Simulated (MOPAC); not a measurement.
# GeH4Te (SMILES [GeH3][TeH]): PM7-HH

What is the adiabatic ionisation energy of GeH4Te at PM7-HH? 

The calculation is run with MOPAC 23.2.5.

10 further runs of the same task are left out: 10 set aside as unsound or not needed.

## 1. The molecule

GeH4Te: 6 atoms, total charge 0, spin state singlet. As SMILES, `[GeH3][TeH]`. All atoms were displaced at random from a relaxed shape. The run starts from this shape.

Bond lengths: Ge1–Te2 2.544 Å, Ge1–H3 1.535 Å, Ge1–H4 1.551 Å, Ge1–H5 1.528 Å, Te2–H6 1.658 Å. Angles: Ge1–Te2–H6 91.6°, Te2–Ge1–H3 111.4°, Te2–Ge1–H4 105.0°, Te2–Ge1–H5 111.3°, H3–Ge1–H4 108.7°, H3–Ge1–H5 110.0°, H4–Ge1–H5 110.2°.

## 2. A structure relaxation at PM7-HH

geh4te.mop reads:

```
MULLIK CYCLES=300 DISP GRADIENTS GNORM=0.02 PM7-HH AUX(PRECISION=6) THREADS=1
PM7-HH optimise

Ge    -0.299456    -0.254038    -0.528881
Te    -0.046168     0.973804     1.684607
H      0.096500    -1.731532    -0.399643
H     -1.812350    -0.171962    -0.862546
H      0.521973     0.412995    -1.631706
H      1.588002     0.695798     1.705273
```

Started as:

```
$ mopac geh4te.mop
```

geh4te.out:

```text
MOPAC v23.2.5
PM7-HH CALCULATION RESULTS
[...]
 *  GNORM      - EXIT WHEN GRADIENT NORM DROPS BELOW 0.020
[...]
           Empirical Formula: H4 Ge Te  =     6 atoms
      MOLECULAR POINT GROUP   :   Cs
[...]
 CYCLE:     1 TIME:   0.000 TIME LEFT:  2.00D  GRAD.:   171.462 HEAT:  60.13182
[...]
 CYCLE:    25 TIME:   0.000 TIME LEFT:  2.00D  GRAD.:     0.019 HEAT:  39.77020
[...]
     SCF FIELD WAS ACHIEVED
[...]
                              SUM =         39.77020 KCAL/MOL = FINAL HEAT OF FORMATION
          TOTAL ENERGY            =       -397.85863 EV
          ELECTRONIC ENERGY       =       -755.50129 EV
          CORE-CORE REPULSION     =        357.64265 EV
          COSMO AREA              =        119.30 SQUARE ANGSTROMS
          COSMO VOLUME            =        110.42 CUBIC ANGSTROMS
          GRADIENT NORM           =          0.01925          =       0.00786 PER ATOM
          IONIZATION POTENTIAL    =          7.531788 EV
          HOMO LUMO ENERGIES (EV) =         -7.532  0.560
          NO. OF FILLED LEVELS    =          7
          MOLECULAR WEIGHT        =        204.2216         POINT GROUP:  C1
[...]
                             CARTESIAN COORDINATES
   1   Ge       -0.361007704    -0.321493250    -0.662214455
   2   Te        0.009079846     0.982093565     1.700816311
   3    H        0.133883715    -1.677730428    -0.301862622
   4    H       -1.837685425    -0.137788102    -0.764016710
   5    H        0.490775114     0.507483191    -1.558138987
   6    H        1.507881402     0.992523343     2.384551784
           Empirical Formula: H4 Ge Te  =     6 atoms
      MOLECULAR POINT GROUP   :   C1
[...]
              NET ATOMIC CHARGES AND DIPOLE CONTRIBUTIONS
  ATOM NO.   TYPE          CHARGE      No. of ELECS.   s-Pop       p-Pop
    1         Ge           0.005844        3.9942     1.07411     2.92004
    2         Te          -0.480180        6.4802     1.79075     4.68943
    3          H           0.071492        0.9285     0.92851
    4          H           0.097812        0.9022     0.90219
    5          H           0.073476        0.9265     0.92652
    6          H           0.231556        0.7684     0.76844
 DIPOLE           X         Y         Z       TOTAL
 POINT-CHG.     1.002    -1.632    -2.302     2.994
 HYBRID         1.108    -0.448    -0.261     1.223
 SUM            2.110    -2.080    -2.563     3.917
[...]
 * JOB ENDED NORMALLY *
[...]
```

Wall time 0.06 s (1 thread of Arm Neoverse V1, shared host).

Steps, from the record of the run:

```tsv
step	energy from the first frame kept (eV)	largest force (eV/Å)
0	0.0000	6.2371
1	-0.5980	0.9281
2	-0.6651	0.7735
3	-0.7672	1.1455
4	-0.8100	1.2261
5	-0.8459	0.3970
6	-0.8627	0.3429
7	-0.8674	0.2240
8	-0.8735	0.1627
9	-0.8757	0.5012
10	-0.8807	0.1191
11	-0.8814	0.0807
12	-0.8822	0.0967
13	-0.8826	0.0725
14	-0.8828	0.0264
15	-0.8829	0.0142
16	-0.8829	0.0118
17	-0.8829	0.0100
18	-0.8830	0.0049
19	-0.8830	0.0035
20	-0.8830	0.0034
21	-0.8830	0.0021
22	-0.8830	0.0020
23	-0.8830	0.0014
24	-0.8830	0.0004
```

After the run. Bond lengths: Ge1–Te2 2.724 Å, Ge1–H3 1.488 Å, Ge1–H4 1.492 Å, Ge1–H5 1.488 Å, Te2–H6 1.647 Å. Angles: Ge1–Te2–H6 119.1°, Te2–Ge1–H3 100.4°, Te2–Ge1–H4 97.7°, Te2–Ge1–H5 100.2°, H3–Ge1–H4 117.3°, H3–Ge1–H5 117.6°, H4–Ge1–H5 117.2°.

## 3. The doublet cation: a structure relaxation at PM7-HH

calc.mop reads:

```
pm7-hh disp gnorm=0.05 charge=1 doublet cycles=300 threads=1 aux(precision=6)
GeH4Te, PM7-HH

Ge -0.361008 1 -0.321493 1 -0.662214 1
Te 0.009080 1 0.982094 1 1.700816 1
H 0.133884 1 -1.677730 1 -0.301863 1
H -1.837685 1 -0.137788 1 -0.764017 1
H 0.490775 1 0.507483 1 -1.558139 1
H 1.507881 1 0.992523 1 2.384552 1
```

Started as:

```
$ mopac calc.mop
```

calc.out:

```text
MOPAC v23.2.5
PM7-HH CALCULATION RESULTS
[...]
 *  GNORM      - EXIT WHEN GRADIENT NORM DROPS BELOW 0.050
[...]
           Empirical Formula: H4 Ge Te  =     6 atoms
      MOLECULAR POINT GROUP   :   C1
[...]
 CYCLE:     1 TIME:   0.000 TIME LEFT:  2.00D  GRAD.:    39.716 HEAT:  205.2123
[...]
 CYCLE:    24 TIME:   0.000 TIME LEFT:  2.00D  GRAD.:     0.038 HEAT:  203.5145
[...]
     SCF FIELD WAS ACHIEVED
[...]
                              SUM =        203.51451 KCAL/MOL = FINAL HEAT OF FORMATION
          TOTAL ENERGY            =       -390.75744 EV
          ELECTRONIC ENERGY       =       -743.99223 EV
          CORE-CORE REPULSION     =        353.23478 EV
          COSMO AREA              =        119.96 SQUARE ANGSTROMS
          COSMO VOLUME            =        111.02 CUBIC ANGSTROMS
          GRADIENT NORM           =          0.03836          =       0.01566 PER ATOM
          IONIZATION POTENTIAL    =         14.000511 EV
          ALPHA SOMO LUMO (EV)    =        -14.602 -5.140
          BETA  SOMO LUMO (EV)    =        -14.001 -6.669
          NO. OF ALPHA ELECTRONS  =          7
          NO. OF BETA  ELECTRONS  =          6
          MOLECULAR WEIGHT        =        204.2216         POINT GROUP:  C1
[...]
                             CARTESIAN COORDINATES
   1   Ge       -0.385526498    -0.337709674    -0.698825936
   2   Te        0.040698691     0.978321795     1.702847630
   3    H        0.135985300    -1.677559604    -0.290470763
   4    H       -1.868489851    -0.140229415    -0.761986052
   5    H        0.480372370     0.529919336    -1.555161220
   6    H        1.399301149     1.152424391     2.655999781
           Empirical Formula: H4 Ge Te  =     6 atoms
      MOLECULAR POINT GROUP   :   C1
[...]
              NET ATOMIC CHARGES AND DIPOLE CONTRIBUTIONS
  ATOM NO.   TYPE          CHARGE      No. of ELECS.   s-Pop       p-Pop
    1         Ge           0.240558        3.7594     1.14785     2.61159
    2         Te           0.185598        5.8144     1.80851     4.00589
    3          H           0.095347        0.9047     0.90465
    4          H           0.111151        0.8888     0.88885
    5          H           0.097912        0.9021     0.90209
    6          H           0.269433        0.7306     0.73057
 DIPOLE           X         Y         Z       TOTAL
 POINT-CHG.     1.225    -0.977    -1.042     1.882
 HYBRID         0.987    -0.151     0.226     1.024
 SUM            2.212    -1.127    -0.815     2.613
[...]
                    (S**2)  =    0.753844
[...]
 * JOB ENDED NORMALLY *
[...]
```

It took 0.06 s on 1 thread of Arm Neoverse V1, shared host.

Step by step:

```tsv
step	energy from the first frame kept (eV)	largest force (eV/Å)
0	0.0000	1.1738
1	-0.0396	0.5165
2	-0.0445	0.9360
3	-0.0527	0.1615
4	-0.0554	0.1834
5	-0.0615	0.2561
6	-0.0643	0.2051
7	-0.0667	0.0958
8	-0.0679	0.0722
9	-0.0711	0.2052
10	-0.0721	0.1513
11	-0.0730	0.0650
12	-0.0732	0.0330
13	-0.0733	0.0488
14	-0.0735	0.0435
15	-0.0736	0.0167
16	-0.0736	0.0103
17	-0.0736	0.0073
18	-0.0736	0.0047
19	-0.0736	0.0031
20	-0.0736	0.0018
21	-0.0736	0.0016
22	-0.0736	0.0018
23	-0.0736	0.0011
```

After the run. Bond lengths: Ge1–Te2 2.772 Å, Ge1–H3 1.495 Å, Ge1–H4 1.497 Å, Ge1–H5 1.495 Å, Te2–H6 1.669 Å. Angles: Ge1–Te2–H6 132.0°, Te2–Ge1–H3 97.8°, Te2–Ge1–H4 97.3°, Te2–Ge1–H5 97.6°, H3–Ge1–H4 118.4°, H3–Ge1–H5 118.3°, H4–Ge1–H5 118.2°.

## 4. What came out

Level: PM7-HH.

```
                                                               quantity           value
                                 run 1, PM7-HH: total energy at the end    -14.62103 Eh
                                           run 1, PM7-HH: dipole moment          3.92 D
                                             run 1, PM7-HH: HOMO energy        -7.53 eV
                                             run 1, PM7-HH: LUMO energy         0.56 eV
                                           run 1, PM7-HH: HOMO–LUMO gap         8.09 eV
                                       run 1, PM7-HH: dispersion energy    -0.17 kJ/mol
                                       run 1, PM7-HH: heat of formation   39.8 kcal/mol
                                doublet cation: total energy at the end    -14.36007 Eh
                             doublet cation: HOMO energy (over α and β)       -14.00 eV
                             doublet cation: LUMO energy (over α and β)        -6.67 eV
                                      doublet cation: dispersion energy    -0.15 kJ/mol
                                      doublet cation: heat of formation  203.5 kcal/mol
                                                   doublet cation: ⟨S²⟩           0.754
adiabatic ionisation energy (to the doublet cation, no zero-point term)        7.101 eV
```

**Reading.** The adiabatic ionisation energy (to the doublet cation, no zero-point term) is 7.10 eV (164 kcal/mol). The optimisation (run 1, PM7-HH) took 24 steps and changed the energy by -0.883 eV. Mulliken charges (run 1, PM7-HH) run from -0.54 on Te2 to +0.26 on H6. The optimisation (doublet cation) took 23 steps and changed the energy by -0.074 eV.
